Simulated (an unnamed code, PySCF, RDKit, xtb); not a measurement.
**Isomers of GaF3, a sample narrowed down**

A sample of isomers of GaF3 is drawn. Aim: find which of them has the lowest free energy at 298.15 K, then its properties. The sample is small against all isomers, and the most stable one of this formula need not be in it.

Plan: many cheap relaxations first (GFN2-xTB), then density-functional screening, relaxation at PBE0-D4/def2-SVP, vibrations and a final energy. The numbers are computed, not measured.

### 1 Possible bonding patterns

Isomers were drawn by moving bonds and hydrogen atoms under normal valences; this is a sample, not all of them. O–O, O–halogen and N–halogen bonds and N–N–N chains are not drawn. That gives 1 candidate.

```tsv
label	SMILES	spin
c650	[F][Ga]([F])[F]	singlet
```

Candidates are built by distance geometry, with a force field where one applies, in up to four conformers (letters a to d).

### 2 Cheap relaxation of all starts

All 2 starts are relaxed the same way. One of them, c650b (drawn by moving bonds, embedded by distance geometry and UFF), in full:

start.xyz

```xyz
4
c650b
F     -0.212187     1.021827     0.676270
F      1.004209    -1.484174     0.666382
F      2.339134     1.123936    -0.738338
Ga     0.947657     0.267167    -0.212348
```

Launch:

```bash
$ xtb start.xyz --gfn 2 --opt
```

Log (excerpt; [...] marks lines left out):

```text
* xtb version 6.7.1
[...]
          :  # basis functions                  22          :
[...]
          :  # electrons                        24          :
[...]
          :  Hamiltonian                  GFN2-xTB          :
[...]
          :  net charge                          0          :
          :  unpaired electrons                  0          :
[...]
   *** convergence criteria satisfied after 11 iterations ***
[...]
   *** GEOMETRY OPTIMIZATION CONVERGED AFTER 11 ITERATIONS ***
[...]
   *** convergence criteria satisfied after 3 iterations ***
[...]
         ::                     SUMMARY                     ::
         :::::::::::::::::::::::::::::::::::::::::::::::::::::
         :: total energy             -15.539607631452 Eh    ::
         :: gradient norm              0.000211533446 Eh/a0 ::
         :: HOMO-LUMO gap              3.926733559895 eV    ::
         ::.................................................::
         :: SCC energy               -15.551085995236 Eh    ::
         :: -> isotropic ES            0.056849418904 Eh    ::
         :: -> anisotropic ES          0.001735009558 Eh    ::
         :: -> anisotropic XC         -0.003467242783 Eh    ::
         :: -> dispersion             -0.001258039157 Eh    ::
         :: repulsion energy           0.011478363784 Eh    ::
         :: add. restraining           0.000000000000 Eh    ::
         :: total charge               0.000000000000 e     ::
         :::::::::::::::::::::::::::::::::::::::::::::::::::::
[...]
        12        2.0000           -0.5537279             -15.0677 (HOMO)
        13                         -0.4094231             -11.1410 (LUMO)
[...]
     #   Z          covCN         q      C6AA      α(0)
     1   9 F        0.693    -0.132    10.572     3.839
     2   9 F        0.693    -0.133    10.574     3.839
     3   9 F        0.693    -0.132    10.571     3.839
     4  31 Ga       2.080     0.397   208.783    32.406
[...]
     #   Z sym  total        # sym  WBO       # sym  WBO       # sym  WBO
 ---------------------------------------------------------------------------
     1   9 F    1.425 --     4 Ga   1.175     2 F    0.125     3 F    0.125
     2   9 F    1.425 --     4 Ga   1.174     1 F    0.125     3 F    0.125
     3   9 F    1.426 --     4 Ga   1.175     1 F    0.125     2 F    0.125
     4  31 Ga   3.524 --     3 F    1.175     1 F    1.175     2 F    1.174
 ---------------------------------------------------------------------------
[...]
molecular dipole:
                 x           y           z       tot (Debye)
 q only:        0.001       0.003      -0.001
   full:        0.003       0.007      -0.002       0.020
molecular quadrupole (traceless):
[...]
          | TOTAL ENERGY              -15.539607631452 Eh   |
          | GRADIENT NORM               0.000211533446 Eh/α |
          | HOMO-LUMO GAP               3.926733559895 eV   |
           -------------------------------------------------
[...]
```

### 3 What the search left

2 of the 2 relaxations converged; 1 ended on a minimum already found. 1 distinct structure remains:

```tsv
label	start	SMILES after	spin	energy (kcal/mol)
c650b	drawn	[F][Ga]([F])[F]	singlet	0.0
```

### 4 Second filter: single points

A choice of the minima (the low ones first, few conformers of a pattern, up to a cap) and the lowest that fell apart get a single point at r2SCAN-D4/def2-SVP on the tight-binding geometry, and one at HF/STO-3G for comparison. The lowest singlets are also tried as triplets at the same geometry (label ending in t). The first, c650b:

input.yaml

```yaml
basis:
  gaussian: {orbitals: def2-SVP}
crystal:
  periodic: [false, false, false]
  atoms:
    - symbol: F
      position_ang: [-0.355469, 1.156115, 0.606035]
    - symbol: F
      position_ang: [1.116126, -1.452329, 0.483117]
    - symbol: F
      position_ang: [2.297650, 0.990866, -0.794818]
    - symbol: Ga
      position_ang: [1.020506, 0.234104, 0.097633]
hamiltonian: {xc: r2scan, dispersion: d4}
scf: {lower_state_search: off}
output: {orbitals: {seedname: orbitals}}
```

Launch:

```bash
$ dft run input.yaml --threads 2 --pin off --max-ram 5220MiB --events-out events.jsonl --progress --plain --runs-dir runs
```

Log (excerpt; [...] marks lines left out):

```text
Warning: RAYON_NUM_THREADS=2 ignored (pool sized by the plan → 2); use --threads N
Functional definition: r2SCAN
  name "r2SCAN"
[...]
799 factors; their error is unknown
[...]
mean field -60514.90348389 eV, -2223.8816845582 hartree, gradient 3.5e-6 eV, S^2 0.000000; 0 other end points of the search recorded, 0 dependent functions left out
reference -60514.90349582 eV, -2223.8816849966 hartree; 29, 29 occupied and 45, 45 virtual orbitals, 799 factors
Total energy: -60514.91558713 eV, -2223.8821293440 hartree
Checks for a lower state left out: stability, starts, cluster_reference, orbital_swaps, neighbouring_geometries, increment
```

Run time: 0.79 s. Hardware: 2 threads of Intel Xeon Platinum 8375C at 2.90GHz (Ice Lake), shared host.

Relative energies in kcal/mol, each column from its lowest structure that stays in one piece:

```tsv
label	SMILES	spin	GFN2-xTB	HF/STO-3G	r2SCAN-D4/def2-SVP
c650b	[F][Ga]([F])[F]	singlet	0.0	0.0	0.0
c650bt	[F][Ga]([F])[F]	triplet	–	–	150.6
```

### 5 Refinement at PBE0-D4/def2-SVP

2 candidates are relaxed at PBE0-D4/def2-SVP (chosen among the lowest in one piece, with other spins of them). The first, c650b:

input.yaml

```yaml
crystal:
  periodic: [false, false, false]
  atoms:
    - {symbol: F, position_ang: [-0.355469, 1.156115, 0.606035]}
    - {symbol: F, position_ang: [1.116126, -1.452329, 0.483117]}
    - {symbol: F, position_ang: [2.297650, 0.990866, -0.794818]}
    - {symbol: Ga, position_ang: [1.020506, 0.234104, 0.097633]}
basis:
  gaussian: {orbitals: def2-SVP}
hamiltonian: {xc: {name: PBE0}, dispersion: d4}
scf: {lower_state_search: off}
relax: {f_tol: 0.003}
```

Launch:

```bash
$ dft run input.yaml --threads 2 --pin off --max-ram 5220MiB --events-out events.jsonl --progress --plain --runs-dir runs
```

Log (excerpt; [...] marks lines left out):

```text
Warning: RAYON_NUM_THREADS=2 ignored (pool sized by the plan → 2); use --threads N
[...]
Functional definition: PBE0
  name "PBE0"
[...]
753 factors; integrals over basis functions are off by at most 2.5e-4 eV
[...]
mean field -60503.82355875 eV, -2223.4745048195 hartree, gradient 7.7e-6 eV, S^2 0.000000; 0 other end points of the search recorded, 0 dependent functions left out
[...]
reference -60503.82358685 eV, -2223.4745058522 hartree; 29, 29 occupied and 45, 45 virtual orbitals, 753 factors
relax step   1: F+E_penalty+E_count = -60503.86899788 eV  Δ(F+E_penalty+E_count) = +0.000e0 eV  max|allowed force component| = 1.590e-1 eV/Å  Δτ_max = 0.0000 Å  (11 SCF iters, accepted)
[...]
relax step   2: F+E_penalty+E_count = -60503.86605362 eV  Δ(F+E_penalty+E_count) = +2.944e-3 eV  max|allowed force component| = 1.756e-1 eV/Å  Δτ_max = 0.0309 Å  (19 SCF iters, rejected (line search))
[...]
relax step   3: F+E_penalty+E_count = -60503.87028888 eV  Δ(F+E_penalty+E_count) = -1.291e-3 eV  max|allowed force component| = 2.852e-3 eV/Å  Δτ_max = 0.0068 Å  (20 SCF iters, accepted)
Total energy: -60503.87031699 eV, -2223.4762231532 hartree
Atom 0 at    -0.349721     1.155611     0.603243 Å, force    -0.002212     0.001743     0.000666 eV/Å
Atom 1 at     1.116854    -1.448968     0.482051 Å, force     0.000180    -0.002852     0.000558 eV/Å
Atom 2 at     2.291962     0.989889    -0.791262 Å, force     0.002222     0.001575    -0.001704 eV/Å
Atom 3 at     1.019717     0.232224     0.097935 Å, force    -0.000190    -0.000465     0.000479 eV/Å
Dipole moment:     0.000038     0.000082    -0.000117 e Å
Checks for a lower state left out: stability, starts, cluster_reference, orbital_swaps, neighbouring_geometries, increment
```

It took 2.7 s on 2 threads of Intel Xeon Platinum 8375C at 2.90GHz (Ice Lake), shared host.

Energy change by step (eV): 0.0000, 0.0029, -0.0013.

After the run. Bond lengths: F1–Ga4 1.727 Å, F2–Ga4 1.727 Å, F3–Ga4 1.727 Å. Angles: F1–Ga4–F2 120.0°, F1–Ga4–F3 120.0°, F2–Ga4–F3 120.0°.

### 6 After refinement

```tsv
label	spin	r2SCAN-D4/def2-SVP (kcal/mol)	PBE0-D4/def2-SVP, relaxed (kcal/mol)	time
c650b	singlet	0.0	0.0	2.7 s
c650bt	triplet	150.6	101.9	56 s
```

c650b: Bond lengths: F1–Ga4 1.727 Å, F2–Ga4 1.727 Å, F3–Ga4 1.727 Å. Angles: F1–Ga4–F2 120.0°, F1–Ga4–F3 120.0°, F2–Ga4–F3 120.0°.

c650bt: Bond lengths: F1–Ga4 1.926 Å, F2–Ga4 1.926 Å, F3–Ga4 1.754 Å. Angles: F1–Ga4–F2 61.7°, F1–Ga4–F3 109.5°, F2–Ga4–F3 109.5°.

### 7 Harmonic analysis of the finalists

The lowest few in one piece go on as finalists. Harmonic vibrations at PBE0-D4/def2-SVP test each finalist and give the zero-point energy and the thermal terms. The first, c650b:

input.yaml

```yaml
crystal:
  periodic: [false, false, false]
  atoms:
    - {symbol: F, position_ang: [-0.349721, 1.155611, 0.603243]}
    - {symbol: F, position_ang: [1.116854, -1.448968, 0.482051]}
    - {symbol: F, position_ang: [2.291962, 0.989889, -0.791262]}
    - {symbol: Ga, position_ang: [1.019717, 0.232224, 0.097935]}
basis:
  gaussian:
    orbitals: def2-SVP
hamiltonian:
  xc: {name: PBE0}
  dispersion: d4
scf:
  lower_state_search: "off"
phonons: {}
```

Launch:

```bash
$ dft run input.yaml --threads 2 --pin off --max-ram 5220MiB --events-out events.jsonl --progress --plain --runs-dir runs
```

Log (excerpt; [...] marks lines left out):

```text
Warning: RAYON_NUM_THREADS=2 ignored (pool sized by the plan → 2); use --threads N
Functional definition: PBE0
  name "PBE0"
[...]
757 factors; integrals over basis functions are off by at most 2.4e-4 eV
[...]
mean field -60503.82478755 eV, -2223.4745499771 hartree, gradient 1.9e-6 eV, S^2 0.000000; 0 other end points of the search recorded, 0 dependent functions left out
[...]
reference -60503.82481567 eV, -2223.4745510103 hartree; 29, 29 occupied and 45, 45 virtual orbitals, 757 factors
[...]
757 factors; integrals over basis functions are off by at most 2.4e-4 eV
[...]
mean field -60503.82471074 eV, -2223.4745471542 hartree, gradient 2.3e-6 eV, S^2 0.000000; 0 other end points of the search recorded, 0 dependent functions left out
[...]
reference -60503.82473886 eV, -2223.4745481876 hartree; 29, 29 occupied and 45, 45 virtual orbitals, 757 factors
[...]
757 factors; integrals over basis functions are off by at most 2.4e-4 eV
mean field -60503.82473708 eV, -2223.4745481224 hartree, gradient 2.6e-6 eV, S^2 0.000000; 0 other end points of the search recorded, 0 dependent functions left out
[...]
reference -60503.82476520 eV, -2223.4745491557 hartree; 29, 29 occupied and 45, 45 virtual orbitals, 757 factors
Total energy: -60503.87032760 eV, -2223.4762235432 hartree
Atom 0 at    -0.349721     1.155611     0.603243 Å, force    -0.002234     0.001761     0.000674 eV/Å
Atom 1 at     1.116854    -1.448968     0.482051 Å, force     0.000183    -0.002860     0.000559 eV/Å
Atom 2 at     2.291962     0.989889    -0.791262 Å, force     0.002214     0.001569    -0.001697 eV/Å
Atom 3 at     1.019717     0.232224     0.097935 Å, force    -0.000163    -0.000470     0.000464 eV/Å
Dipole moment:     0.000037     0.000083    -0.000116 e Å
Vibrations: 187.13 187.23 202.83 681.03 777.71 777.82 cm⁻¹, zero-point energy 0.174430 eV
Checks for a lower state left out: stability, starts, cluster_reference, orbital_swaps, neighbouring_geometries, increment
```

It took 20 s on 2 threads of Intel Xeon Platinum 8375C at 2.90GHz (Ice Lake), shared host.

### 8 Thermal terms of the finalists

At 298.15 K and 1 atm, ideal gas, rigid rotor and harmonic oscillator:

```tsv
label	SMILES	spin	point group	lowest mode (cm⁻¹)	zero-point (kcal/mol)	G − E (kcal/mol)
c650b	[F][Ga]([F])[F]	singlet	D3h	187	4.0	-13.2
c650bt	[F][Ga]([F])[F]	triplet	Cs	115	3.1	-16.0
```

### 9 Last filter: a higher level

Each finalist gets a single point at CCSD(T)/def2-TZVP.

c650b, CCSD(T)/def2-TZVP:

input.yaml

```yaml
crystal:
  periodic: [false, false, false]
  atoms:
    - symbol: F
      position_ang: [-0.349721, 1.155611, 0.603243]
    - symbol: F
      position_ang: [1.116854, -1.448968, 0.482051]
    - symbol: F
      position_ang: [2.291962, 0.989889, -0.791262]
    - symbol: Ga
      position_ang: [1.019717, 0.232224, 0.097935]
basis:
  gaussian:
    orbitals: def2-TZVP
correlation:
  method: ccsd_t
  frozen_orbitals: {F: 1, Ga: 9}
```

Launch:

```bash
$ dft run input.yaml --threads 2 --pin off --max-ram 5220MiB --events-out events.jsonl --progress --plain --runs-dir runs
```

Log (excerpt; [...] marks lines left out):

```text
Warning: RAYON_NUM_THREADS=2 ignored (pool sized by the plan → 2); use --threads N
Functional definition: HF
  name "HF"
[...]
946 factors; integrals over basis functions are off by at most 1.1e-3 eV
[...]
mean field -60459.06403996 eV, -2221.8296228432 hartree, gradient 2.8e-6 eV, S^2 0.000000; 0 other end points of the search recorded, 0 dependent functions left out
12 core orbitals not correlated: weight in the atoms' cores, before any rotation towards them, 1.000 or more for the frozen orbitals, at most 0.000 for the correlated occupied ones
reference -60459.06403996 eV, -2221.8296228432 hartree; 17, 17 occupied and 112, 112 virtual orbitals, 946 factors
second order -26.39523181 eV of doubles, -0.00000000 eV of singles
cycle   1  -25.32076364 eV  change     1.1e0 eV  update   1.3e-1
[...]
cycle   9  -26.06153403 eV  change    3.3e-6 eV  update   1.2e-5
perturbative correction -0.81847840 eV, -0.0300785262 hartree
Total energy: -60485.94405239 eV, -2222.8174450799 hartree
```

Run time: 20 s. Hardware: 2 threads of Intel Xeon Platinum 8375C at 2.90GHz (Ice Lake), shared host; peak memory 0.93 GiB.

### 10 c650bt at CCSD(T)/def2-TZVP

input.yaml

```yaml
crystal:
  periodic: [false, false, false]
  atoms:
    - symbol: F
      position_ang: [-0.360768, 0.573815, 0.430934]
    - symbol: F
      position_ang: [0.607838, -1.145647, 0.352636]
    - symbol: F
      position_ang: [2.272608, 0.985808, -0.961670]
    - symbol: Ga
      position_ang: [1.559136, 0.514779, 0.570066]
basis:
  gaussian: {orbitals: def2-TZVP}
magnetization: {spin_polarized: true, initial_magnetization: 2}
correlation: {method: ccsd_t, frozen_orbitals: {F: 1, Ga: 9}}
scf: {omitted_lower_state_checks: [cluster_reference]}
```

Launch:

```bash
$ dft run input.yaml --threads 2 --pin off --max-ram 5220MiB --events-out events.jsonl --progress --plain --runs-dir runs
```

Log (excerpt; [...] marks lines left out):

```text
Warning: RAYON_NUM_THREADS=2 ignored (pool sized by the plan → 2); use --threads N
Functional definition: HF
  name "HF"
[...]
944 factors; integrals over basis functions are off by at most 9.2e-4 eV
[...]
mean field -60454.36861319 eV, -2221.6570690917 hartree, gradient 2.3e-6 eV, S^2 2.020860; 9 other end points of the search recorded, 0 dependent functions left out
12 core orbitals not correlated: weight in the atoms' cores, before any rotation towards them, 1.000 or more for the frozen orbitals, at most 0.000 for the correlated occupied ones
reference -60454.36861319 eV, -2221.6570690917 hartree; 18, 16 occupied and 111, 113 virtual orbitals, 944 factors
second order -25.13482004 eV of doubles, -0.00000000 eV of singles
cycle   1  -24.36925416 eV  change    7.7e-1 eV  update   1.5e-1
[...]
cycle  19  -25.49005918 eV  change   -4.0e-8 eV  update   1.4e-5
perturbative correction -0.89111398 eV, -0.0327478348 hartree
Total energy: -60480.74978635 eV, -2222.6265593236 hartree
Checks for a lower state left out: cluster_reference
```

It took 1.9 min on 2 threads of Intel Xeon Platinum 8375C at 2.90GHz (Ice Lake), shared host; peak memory 2.3 GiB.

### 11 The ranking

Energies in kcal/mol from c650b; G adds the thermal terms to the CCSD(T)/def2-TZVP energy. The columns left of the relaxed level are at the tight-binding geometries.

```tsv
label	SMILES	spin	r2SCAN-D4/def2-SVP	PBE0-D4/def2-SVP	HF/def2-TZVP	MP2/def2-TZVP	CCSD(T)/def2-TZVP	G	share at equilibrium	T1
c650b	[F][Ga]([F])[F]	singlet	0.0	0.0	0.0	0.0	0.0	0.0	100.0 %	0.015
c650bt	[F][Ga]([F])[F]	triplet	150.6	101.9	108.3	137.3	119.8	116.9	< 0.1 %	0.044
```

Lowest found: c650b, `[F][Ga]([F])[F]`, a singlet of point group D3h. Bond lengths: F1–Ga4 1.727 Å, F2–Ga4 1.727 Å, F3–Ga4 1.727 Å. Angles: F1–Ga4–F2 120.0°, F1–Ga4–F3 120.0°, F2–Ga4–F3 120.0°.

```xyz
4

F    -0.3497    1.1556    0.6032
F     1.1169   -1.4490    0.4821
F     2.2920    0.9899   -0.7913
Ga    1.0197    0.2322    0.0979
```

### 12 Density, orbitals and dipole (PBE0/def2-TZVPD)

input.yaml

```yaml
basis:
  gaussian: {orbitals: def2-TZVPD}
crystal:
  periodic: [false, false, false]
  atoms:
    - {symbol: F, position_ang: [-0.349721, 1.155611, 0.603243]}
    - {symbol: F, position_ang: [1.116854, -1.448968, 0.482051]}
    - {symbol: F, position_ang: [2.291962, 0.989889, -0.791262]}
    - {symbol: Ga, position_ang: [1.019717, 0.232224, 0.097935]}
output: {forces: true, orbitals: {seedname: orbitals}}
hamiltonian: {xc: pbe0}
```

Launch:

```bash
$ dft run input.yaml --threads 2 --pin off --max-ram 5220MiB --events-out events.jsonl --progress --plain --runs-dir runs
```

Log (excerpt; [...] marks lines left out):

```text
Warning: RAYON_NUM_THREADS=2 ignored (pool sized by the plan → 2); use --threads N
Functional definition: PBE0
  name "PBE0"
[...]
1015 factors; their error is unknown
[...]
mean field -60520.97646327 eV, -2224.1048624340 hartree, gradient 6.7e-5 eV, S^2 0.000000; 0 other end points of the search recorded, 0 dependent functions left out
[...]
reference -60520.97650631 eV, -2224.1048640155 hartree; 29, 29 occupied and 145, 145 virtual orbitals, 1015 factors
Total energy: -60520.97650631 eV, -2224.1048640155 hartree
Atom 0 at    -0.349721     1.155611     0.603243 Å, force     0.079046    -0.053060    -0.029313 eV/Å
Atom 1 at     1.116854    -1.448968     0.482051 Å, force    -0.005467     0.096977    -0.022316 eV/Å
Atom 2 at     2.291962     0.989889    -0.791262 Å, force    -0.073322    -0.043589     0.051142 eV/Å
Atom 3 at     1.019717     0.232224     0.097935 Å, force    -0.000257    -0.000327     0.000487 eV/Å
Dipole moment:     0.000035     0.000083    -0.000116 e Å
```

Wall time 2.9 s (2 threads of Intel Xeon Platinum 8375C at 2.90GHz (Ice Lake), shared host).

### 13 Frequencies after a tight-binding relaxation (GFN2-xTB)

start.xyz

```xyz
4
c650b
F     -0.349721     1.155611     0.603243
F      1.116854    -1.448968     0.482051
F      2.291962     0.989889    -0.791262
Ga     1.019717     0.232224     0.097935
```

Launch:

```bash
$ xtb start.xyz --gfn 2 --ohess tight
```

Log (excerpt; [...] marks lines left out):

```text
* xtb version 6.7.1
[...]
          :  # basis functions                  22          :
[...]
          :  # electrons                        24          :
[...]
          :  Hamiltonian                  GFN2-xTB          :
[...]
          :  net charge                          0          :
          :  unpaired electrons                  0          :
[...]
   *** convergence criteria satisfied after 10 iterations ***
[...]
   *** GEOMETRY OPTIMIZATION CONVERGED AFTER 5 ITERATIONS ***
[...]
   *** convergence criteria satisfied after 3 iterations ***
[...]
         ::                     SUMMARY                     ::
         :::::::::::::::::::::::::::::::::::::::::::::::::::::
         :: total energy             -15.539608158684 Eh    ::
         :: gradient norm              0.000002823385 Eh/a0 ::
         :: HOMO-LUMO gap              3.927292222951 eV    ::
         ::.................................................::
         :: SCC energy               -15.551092133169 Eh    ::
         :: -> isotropic ES            0.056853217458 Eh    ::
         :: -> anisotropic ES          0.001734761018 Eh    ::
         :: -> anisotropic XC         -0.003467798881 Eh    ::
         :: -> dispersion             -0.001258051357 Eh    ::
         :: repulsion energy           0.011483974485 Eh    ::
         :: add. restraining           0.000000000000 Eh    ::
         :: total charge              -0.000000000000 e     ::
         :::::::::::::::::::::::::::::::::::::::::::::::::::::
[...]
        12        2.0000           -0.5537342             -15.0679 (HOMO)
        13                         -0.4094088             -11.1406 (LUMO)
[...]
     #   Z          covCN         q      C6AA      α(0)
     1   9 F        0.693    -0.132    10.572     3.839
     2   9 F        0.693    -0.132    10.572     3.839
     3   9 F        0.693    -0.132    10.572     3.839
     4  31 Ga       2.080     0.397   208.784    32.406
Refinement of some symmetry elements was terminated before convergence was reached.
Some symmetry elements may remain unidentified.
Molecule has the following symmetry elements: (C3) 3*(C2) (S3) 4*(sigma)
It seems to be the D3h point group
[...]
          | TOTAL ENERGY              -15.539608158684 Eh   |
          | TOTAL ENTHALPY            -15.528952274803 Eh   |
          | TOTAL FREE ENERGY         -15.564071134012 Eh   |
          | GRADIENT NORM               0.000002822178 Eh/α |
[...]
```

[end of part 1 of 2]
